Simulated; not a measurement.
# CH2NSTe+: an energy map over bond length N1–Te2 and bond length N1–H6

Aim: map the energy of CH2NSTe, SMILES N[Te][C+]=S, charge +1 over two coordinates, and find its wells, ridges and stiffness.

Program: an electronic-structure code. Level of theory: RKS SPW92 (LDA)/def2-TZVP. These are calculated values, not measurements.

## Step 1: The starting structure

SMILES `N[Te][C+]=S`, 6 atoms, charge 1, spin multiplicity 1.

Atoms are counted from 1 here; the program's logs count them from 0.

Bond lengths: N1–Te2 2.030 Å, N1–H5 1.030 Å, N1–H6 1.030 Å, Te2–C3 2.054 Å, C3–S4 1.530 Å. Angles: Te2–N1–H5 112.1°, Te2–N1–H6 112.1°, H5–N1–H6 111.4°, N1–Te2–C3 90.3°, Te2–C3–S4 178.1°.

Geometry (Å):

```
N    -0.6803    0.8189   -0.4115
Te    0.8356    0.5723    0.9151
C     0.9158   -1.4315    0.4689
S     0.9366   -2.9167    0.1029
H    -0.4197    1.4468   -1.1848
H    -1.5494    1.1272    0.0466
```

This geometry comes from a loose relaxation at PBE in a small basis, which is not shown.

## Step 2: Geometry optimisation

Contents of input.yaml:

```yaml
crystal:
  periodic: [false, false, false]
  atoms:
    - { symbol: "N", position_ang: [-0.680336, 0.818869, -0.411513] }
    - { symbol: Te, position_ang: [0.835649, 0.57226, 0.915137] }
    - { symbol: C, position_ang: [0.915842, -1.43146, 0.468937] }
    - { symbol: S, position_ang: [0.936619, -2.916655, 0.102853] }
    - { symbol: H, position_ang: [-0.419735, 1.446809, -1.184813] }
    - { symbol: H, position_ang: [-1.549379, 1.127208, 0.04664] }
total_charge: 1
basis:
  gaussian: { orbitals: def2-TZVP }
hamiltonian:
  xc: lda
output:
  forces: true
relax:
  f_tol: 0.003
  max_steps: 120
```

Run with:

```bash
> dft run input.yaml --threads 1 --pin off --max-ram 2560MiB --backend cpu --events-out ev --progress --plain --runs-dir out
```

Output (excerpt; [...] marks lines left out):

```text
Warning: RAYON_NUM_THREADS=1 ignored (pool sized by the plan → 1); use --threads N
[...]
Functional definition: SPW92
[...]
1070 factors; their error is unknown
[...]
mean field -20611.23598494 eV, -757.4489516491 hartree, gradient 6.3e-5 eV, S^2 0.000000; 0 other end points of the search recorded, 0 dependent functions left out
[...]
reference -20611.23601922 eV, -757.4489529088 hartree; 27, 27 occupied and 134, 134 virtual orbitals, 1070 factors
relax step   1: F+E_penalty+E_count = -20611.23598494 eV  Δ(F+E_penalty+E_count) = +0.000e0 eV  max|allowed force component| = 1.169e0 eV/Å  Δτ_max = 0.0000 Å  (33 SCF iters, accepted)
[...]
relax step   3: F+E_penalty+E_count = -20611.29786504 eV  Δ(F+E_penalty+E_count) = -8.001e-3 eV  max|allowed force component| = 2.152e-1 eV/Å  Δτ_max = 0.0234 Å  (34 SCF iters, accepted)
[...]
relax step   5: F+E_penalty+E_count = -20611.30075391 eV  Δ(F+E_penalty+E_count) = -1.767e-3 eV  max|allowed force component| = 6.876e-2 eV/Å  Δτ_max = 0.0147 Å  (34 SCF iters, accepted)
[...]
relax step   7: F+E_penalty+E_count = -20611.30159051 eV  Δ(F+E_penalty+E_count) = -8.668e-5 eV  max|allowed force component| = 1.640e-2 eV/Å  Δτ_max = 0.0042 Å  (35 SCF iters, accepted)
[...]
relax step   9: F+E_penalty+E_count = -20611.30161111 eV  Δ(F+E_penalty+E_count) = -2.700e-6 eV  max|allowed force component| = 3.372e-3 eV/Å  Δτ_max = 0.0025 Å  (36 SCF iters, accepted)
[...]
relax step  10: F+E_penalty+E_count = -20611.30161039 eV  Δ(F+E_penalty+E_count) = +7.153e-7 eV  max|allowed force component| = 4.407e-3 eV/Å  Δτ_max = 0.0008 Å  (36 SCF iters, rejected (line search))
[...]
relax step  11: F+E_penalty+E_count = -20611.30161159 eV  Δ(F+E_penalty+E_count) = -4.889e-7 eV  max|allowed force component| = 1.118e-3 eV/Å  Δτ_max = 0.0004 Å  (36 SCF iters, accepted)
1070 factors; their error is unknown
[...]
mean field -20611.30161159 eV, -757.4513633841 hartree, gradient 2.6e-5 eV, S^2 0.000000; 1 other end points of the search recorded, 0 dependent functions left out
[...]
reference -20611.30164566 eV, -757.4513646358 hartree; 27, 27 occupied and 134, 134 virtual orbitals, 1070 factors
Total energy: -20611.30164566 eV, -757.4513646358 hartree
Atom 0 at    -0.639859     0.845146    -0.367541 Å, force     0.000059     0.000087     0.000140 eV/Å
Atom 1 at     0.826492     0.563092     0.904310 Å, force    -0.000095    -0.000134     0.000562 eV/Å
Atom 2 at     0.899452    -1.399083     0.462591 Å, force     0.000075     0.000563    -0.001118 eV/Å
Atom 3 at     0.907273    -2.862661     0.089711 Å, force    -0.000139    -0.000172     0.000510 eV/Å
Atom 4 at    -0.407907     1.396296    -1.196725 Å, force     0.000078    -0.000256    -0.000137 eV/Å
Atom 5 at    -1.546791     1.074241     0.044895 Å, force     0.000023    -0.000088     0.000043 eV/Å
Dipole moment:    -0.148519    -0.222809    -0.194138 e Å
```

Run time: 68 s. Hardware: 1 thread of Arm Neoverse N1, shared host; peak memory 0.29 GiB.

The steps of the relaxation:

| step | energy from step 1 (eV) | largest force component (eV/Å) |
| --- | --- | --- |
| 1 | 0.0000 | 1.1693 |
| 2 | -0.0539 | 0.5020 |
| 3 | -0.0619 | 0.2152 |
| 4 | -0.0630 | 0.2036 |
| 5 | -0.0648 | 0.0688 |
| 6 | -0.0655 | 0.0572 |
| 7 | -0.0656 | 0.0164 |
| 8 | -0.0656 | 0.0051 |
| 9 | -0.0656 | 0.0034 |
| 10 | -0.0656 | 0.0044 |
| 11 | -0.0656 | 0.0011 |

Close pairs (by a distance rule), those that changed most:

| bond | before (Å) | after (Å) | change (Å) |
| --- | --- | --- | --- |
| N1–Te2 | 2.030 | 1.961 | -0.068 |
| Te2–C3 | 2.054 | 2.013 | -0.042 |
| C3–S4 | 1.530 | 1.510 | -0.019 |
| N1–H5 | 1.030 | 1.022 | -0.007 |
| N1–H6 | 1.030 | 1.022 | -0.007 |

## Step 3: Plan of the scan

The axes are (1) bond length N1–Te2: 15 values from 1.648 to 2.550 Å; (2) bond length N1–H6: 15 values from 0.838 to 1.533 Å.

Nothing else is relaxed (all other coordinates rigid). Energies count from the relaxed molecule at the same level. Points are written as (first, second).

Of the runs on the grid, 3 are shown in the steps below; the others differ only in the two coordinates.

## Step 4: The run at (1.970 Å, 1.037 Å)

Contents of input.yaml:

```yaml
crystal:
  periodic: [false, false, false]
  atoms:
    - { symbol: "N", position_ang: [-0.639859, 0.845146, -0.367541] }
    - { symbol: Te, position_ang: [0.832873, 0.561865, 0.909844] }
    - { symbol: C, position_ang: [0.905832, -1.40031, 0.468125] }
    - { symbol: S, position_ang: [0.913654, -2.863888, 0.095245] }
    - { symbol: H, position_ang: [-0.407907, 1.396296, -1.196725] }
    - { symbol: H, position_ang: [-1.559825, 1.077533, 0.050822] }
total_charge: 1
basis:
  gaussian: { orbitals: def2-TZVP }
hamiltonian:
  xc: lda
output:
  forces: true
```

Run with:

```bash
> dft run input.yaml --threads 1 --pin off --max-ram 2560MiB --backend cpu --events-out ev --progress --plain --runs-dir out
```

Output (excerpt; [...] marks lines left out):

```text
Warning: RAYON_NUM_THREADS=1 ignored (pool sized by the plan → 1); use --threads N
[...]
[... 1 set-up line as earlier in the session ...]
[...]
1070 factors; their error is unknown
[...]
mean field -20611.29635149 eV, -757.4511700790 hartree, gradient 4.5e-5 eV, S^2 0.000000; 0 other end points of the search recorded, 0 dependent functions left out
[...]
reference -20611.29638559 eV, -757.4511713321 hartree; 27, 27 occupied and 134, 134 virtual orbitals, 1070 factors
Total energy: -20611.29638559 eV, -757.4511713321 hartree
Atom 0 at    -0.639859     0.845146    -0.367541 Å, force    -0.391744     0.051352     0.341510 eV/Å
Atom 1 at     0.832873     0.561865     0.909844 Å, force    -0.140651     0.036003    -0.117917 eV/Å
Atom 2 at     0.905832    -1.400310     0.468125 Å, force    -0.008978     0.012841    -0.006449 eV/Å
Atom 3 at     0.913654    -2.863888     0.095245 Å, force     0.000737     0.000408     0.001572 eV/Å
Atom 4 at    -0.407907     1.396296    -1.196725 Å, force     0.007554     0.016716     0.008599 eV/Å
Atom 5 at    -1.559825     1.077533     0.050822 Å, force     0.533082    -0.117321    -0.227315 eV/Å
Dipole moment:    -0.150154    -0.223653    -0.191305 e Å
```

It took 4.9 s on 1 thread of Arm Neoverse N1, shared host; peak memory 0.17 GiB.

Energy on the map's scale: 0.12 kcal/mol.

## Step 5: The run at (1.841 Å, 0.888 Å)

Contents of input.yaml:

```yaml
crystal:
  periodic: [false, false, false]
  atoms:
    - { symbol: "N", position_ang: [-0.639859, 0.845146, -0.367541] }
    - { symbol: Te, position_ang: [0.736435, 0.580415, 0.826198] }
    - { symbol: C, position_ang: [0.809395, -1.38176, 0.384479] }
    - { symbol: S, position_ang: [0.817216, -2.845339, 0.011599] }
    - { symbol: H, position_ang: [-0.407907, 1.396296, -1.196725] }
    - { symbol: H, position_ang: [-1.427641, 1.044143, -0.00929] }
total_charge: 1
basis:
  gaussian: { orbitals: def2-TZVP }
hamiltonian:
  xc: lda
output:
  forces: true
```

Run with:

```bash
> dft run input.yaml --threads 1 --pin off --max-ram 2560MiB --backend cpu --events-out ev --progress --plain --runs-dir out
```

Output (excerpt; [...] marks lines left out):

```text
Warning: RAYON_NUM_THREADS=1 ignored (pool sized by the plan → 1); use --threads N
[...]
[... 1 set-up line as earlier in the session ...]
[...]
1070 factors; their error is unknown
[...]
mean field -20610.57907223 eV, -757.4248105521 hartree, gradient 4.0e-5 eV, S^2 0.000000; 0 other end points of the search recorded, 0 dependent functions left out
[...]
reference -20610.57910604 eV, -757.4248117949 hartree; 27, 27 occupied and 134, 134 virtual orbitals, 1070 factors
Total energy: -20610.57910604 eV, -757.4248117949 hartree
Atom 0 at    -0.639859     0.845146    -0.367541 Å, force     5.234967    -0.790826    -5.592964 eV/Å
Atom 1 at     0.736435     0.580415     0.826198 Å, force     2.782697    -0.679103     2.358101 eV/Å
Atom 2 at     0.809395    -1.381760     0.384479 Å, force     0.135642    -0.166180     0.085475 eV/Å
Atom 3 at     0.817216    -2.845339     0.011599 Å, force    -0.011749    -0.023577    -0.018312 eV/Å
Atom 4 at    -0.407907     1.396296    -1.196725 Å, force    -0.170683    -0.155247    -0.139111 eV/Å
Atom 5 at    -1.427641     1.044143    -0.009290 Å, force    -7.970872     1.814933     3.306812 eV/Å
Dipole moment:    -0.153853    -0.197455    -0.235107 e Å
```

Run time: 4.9 s. Hardware: 1 thread of Arm Neoverse N1, shared host; peak memory 0.17 GiB.

On the map this point reads 17 kcal/mol.

## Step 6: Grid point (1.777 Å, 1.136 Å)

Contents of input.yaml:

```yaml
crystal:
  periodic: [false, false, false]
  atoms:
    - { symbol: "N", position_ang: [-0.639859, 0.845146, -0.367541] }
    - { symbol: Te, position_ang: [0.68859, 0.589618, 0.7847] }
    - { symbol: C, position_ang: [0.76155, -1.372557, 0.342981] }
    - { symbol: S, position_ang: [0.769371, -2.836136, -0.0299] }
    - { symbol: H, position_ang: [-0.407907, 1.396296, -1.196725] }
    - { symbol: H, position_ang: [-1.647652, 1.099719, 0.090762] }
total_charge: 1
basis:
  gaussian: { orbitals: def2-TZVP }
hamiltonian:
  xc: lda
output:
  forces: true
```

Run with:

```bash
> dft run input.yaml --threads 1 --pin off --max-ram 2560MiB --backend cpu --events-out ev --progress --plain --runs-dir out
```

Output (excerpt; [...] marks lines left out):

```text
Warning: RAYON_NUM_THREADS=1 ignored (pool sized by the plan → 1); use --threads N
[...]
[... 1 set-up line as earlier in the session ...]
[...]
1070 factors; their error is unknown
[...]
mean field -20610.53808622 eV, -757.4233043442 hartree, gradient 1.8e-5 eV, S^2 0.000000; 0 other end points of the search recorded, 0 dependent functions left out
[...]
reference -20610.53812072 eV, -757.4233056121 hartree; 27, 27 occupied and 134, 134 virtual orbitals, 1070 factors
Total energy: -20610.53812072 eV, -757.4233056121 hartree
Atom 0 at    -0.639859     0.845146    -0.367541 Å, force    -7.471460     2.197846    -2.465086 eV/Å
Atom 1 at     0.688590     0.589618     0.784700 Å, force     4.968047    -1.134798     4.286302 eV/Å
Atom 2 at     0.761550    -1.372557     0.342981 Å, force     0.225014    -0.223923     0.147253 eV/Å
Atom 3 at     0.769371    -2.836136    -0.029900 Å, force    -0.025445    -0.089371    -0.044991 eV/Å
Atom 4 at    -0.407907     1.396296    -1.196725 Å, force    -0.467759    -0.028531    -0.195037 eV/Å
Atom 5 at    -1.647652     1.099719     0.090762 Å, force     2.771602    -0.721221    -1.728442 eV/Å
Dipole moment:    -0.258238    -0.135507    -0.233966 e Å
```

Run time: 5 s. Hardware: 1 thread of Arm Neoverse N1, shared host; peak memory 0.17 GiB.

On the map this point reads 18 kcal/mol.

## Step 7: Energy over the grid

225 points were computed. Energies in kcal/mol, from the relaxed molecule at the same level:

| bond length N1–H6 (Å) ↓, bond length N1–Te2 (Å) → | 1.648 | 1.712 | 1.777 | 1.841 | 1.905 | 1.970 | 2.034 | 2.099 | 2.163 | 2.228 | 2.292 | 2.357 | 2.421 | 2.485 | 2.550 |
| --- | --- | --- | --- | --- | --- | --- | --- | --- | --- | --- | --- | --- | --- | --- | --- |
| 1.533 | 94 | 75 | 62 | 55 | 51 | 51 | 52 | 55 | 59 | 63 | 68 | 73 | 78 | 82 | 87 |
| 1.484 | 88 | 69 | 56 | 49 | 45 | 45 | 46 | 49 | 53 | 57 | 62 | 67 | 72 | 76 | 81 |
| 1.434 | 83 | 63 | 50 | 43 | 39 | 39 | 40 | 43 | 47 | 51 | 56 | 61 | 66 | 70 | 75 |
| 1.384 | 77 | 57 | 44 | 37 | 33 | 32 | 34 | 36 | 40 | 45 | 50 | 55 | 60 | 64 | 69 |
| 1.335 | 71 | 51 | 38 | 31 | 27 | 26 | 28 | 30 | 34 | 39 | 44 | 49 | 54 | 58 | 63 |
| 1.285 | 66 | 46 | 33 | 25 | 21 | 20 | 21 | 24 | 28 | 33 | 38 | 43 | 48 | 53 | 57 |
| 1.236 | 60 | 40 | 27 | 19 | 15 | 15 | 16 | 19 | 23 | 27 | 32 | 37 | 42 | 47 | 52 |
| 1.186 | 55 | 35 | 22 | 14 | 10 | 9 | 11 | 14 | 17 | 22 | 27 | 32 | 37 | 42 | 47 |
| 1.136 | 51 | 31 | 18 | 10 | 6 | 5 | 6 | 9 | 13 | 18 | 23 | 28 | 33 | 38 | 43 |
| 1.087 | 48 | 28 | 14 | 7 | 3 | 2 | 3 | 6 | 10 | 14 | 19 | 25 | 30 | 35 | 40 |
| 1.037 | 47 | 26 | 13 | 5 | 1 | 0 | 1 | 4 | 8 | 13 | 18 | 23 | 28 | 33 | 38 |
| 0.987 | 47 | 27 | 13 | 6 | 2 | 1 | 2 | 5 | 9 | 13 | 18 | 24 | 29 | 34 | 39 |
| 0.938 | 51 | 30 | 17 | 9 | 5 | 4 | 5 | 8 | 12 | 17 | 22 | 27 | 33 | 38 | 43 |
| 0.888 | 58 | 38 | 25 | 17 | 13 | 12 | 13 | 16 | 20 | 25 | 30 | 35 | 41 | 46 | 51 |
| 0.838 | 72 | 51 | 38 | 30 | 26 | 25 | 26 | 29 | 33 | 38 | 43 | 49 | 54 | 59 | 64 |

The largest force on an atom (eV/Å) at each point:

| bond length N1–H6 (Å) ↓, bond length N1–Te2 (Å) → | 1.648 | 1.712 | 1.777 | 1.841 | 1.905 | 1.970 | 2.034 | 2.099 | 2.163 | 2.228 | 2.292 | 2.357 | 2.421 | 2.485 | 2.550 |
| --- | --- | --- | --- | --- | --- | --- | --- | --- | --- | --- | --- | --- | --- | --- | --- |
| 1.533 | 16.8 | 12.1 | 8.8 | 6.6 | 5.4 | 5.2 | 5.2 | 5.2 | 5.2 | 5.2 | 5.2 | 5.2 | 5.2 | 5.1 | 5.1 |
| 1.484 | 17.1 | 12.4 | 9.0 | 6.8 | 5.5 | 5.3 | 5.3 | 5.4 | 5.4 | 5.4 | 5.3 | 5.3 | 5.3 | 5.3 | 5.2 |
| 1.434 | 17.3 | 12.6 | 9.2 | 7.0 | 5.7 | 5.4 | 5.4 | 5.4 | 5.4 | 5.4 | 5.4 | 5.4 | 5.4 | 5.3 | 5.3 |
| 1.384 | 17.4 | 12.7 | 9.3 | 7.1 | 5.7 | 5.4 | 5.4 | 5.4 | 5.4 | 5.4 | 5.4 | 5.4 | 5.4 | 5.3 | 5.3 |
| 1.335 | 17.5 | 12.8 | 9.3 | 7.1 | 5.7 | 5.3 | 5.3 | 5.3 | 5.3 | 5.3 | 5.3 | 5.3 | 5.3 | 5.2 | 5.2 |
| 1.285 | 17.5 | 12.7 | 9.3 | 7.0 | 5.6 | 5.1 | 5.1 | 5.1 | 5.1 | 5.1 | 5.1 | 5.1 | 5.1 | 5.0 | 5.0 |
| 1.236 | 17.4 | 12.6 | 9.1 | 6.7 | 5.3 | 4.8 | 4.8 | 4.8 | 4.8 | 4.8 | 4.8 | 4.7 | 4.7 | 4.7 | 4.6 |
| 1.186 | 17.2 | 12.3 | 8.7 | 6.3 | 4.8 | 4.2 | 4.2 | 4.2 | 4.2 | 4.2 | 4.2 | 4.2 | 4.2 | 4.1 | 4.1 |
| 1.136 | 16.8 | 11.8 | 8.2 | 5.7 | 4.1 | 3.4 | 3.4 | 3.4 | 3.4 | 3.4 | 3.4 | 3.4 | 3.3 | 3.3 | 3.3 |
| 1.087 | 16.2 | 11.2 | 7.4 | 4.8 | 3.0 | 2.2 | 2.2 | 2.2 | 2.7 | 3.0 | 3.2 | 3.2 | 3.1 | 3.0 | 2.8 |
| 1.037 | 16.2 | 10.8 | 6.7 | 3.7 | 1.7 | 0.6 | 1.4 | 2.2 | 2.7 | 3.0 | 3.2 | 3.2 | 3.1 | 3.0 | 2.8 |
| 0.987 | 16.2 | 10.8 | 6.7 | 3.7 | 1.7 | 1.7 | 2.5 | 3.1 | 3.5 | 3.8 | 3.9 | 4.0 | 4.0 | 4.0 | 4.0 |
| 0.938 | 16.2 | 10.8 | 6.7 | 4.7 | 4.7 | 4.7 | 5.3 | 5.8 | 6.2 | 6.4 | 6.5 | 6.6 | 6.6 | 6.6 | 6.6 |
| 0.888 | 16.2 | 10.9 | 8.8 | 8.8 | 8.8 | 8.8 | 9.4 | 9.9 | 10.2 | 10.4 | 10.5 | 10.6 | 10.6 | 10.6 | 10.6 |
| 0.838 | 16.2 | 14.4 | 14.4 | 14.4 | 14.5 | 14.5 | 15.0 | 15.4 | 15.7 | 15.9 | 16.0 | 16.1 | 16.1 | 16.1 | 16.1 |

## Step 8: Results

| quantity | value |
| --- | --- |
| lowest point | (1.970 Å, 1.037 Å), 0.12 kcal/mol |
| highest computed point | (1.648 Å, 1.533 Å), 94 kcal/mol above the lowest |
| largest force on an atom (eV/Å) | 0.6 at (1.970 Å, 1.037 Å) to 17.5 at (1.648 Å, 1.285 Å); 0.6 at the lowest point |
| time for the whole task | 21 min on 1 thread, shared host |

The lowest computed point is at (1.970 Å, 1.037 Å), 0.12 kcal/mol from the relaxed molecule at the same level. The grid shows no well of another kind. The highest computed point, (1.648 Å, 1.533 Å), lies 94 kcal/mol above the lowest. Round the minimum the two coordinates are nearly uncoupled.
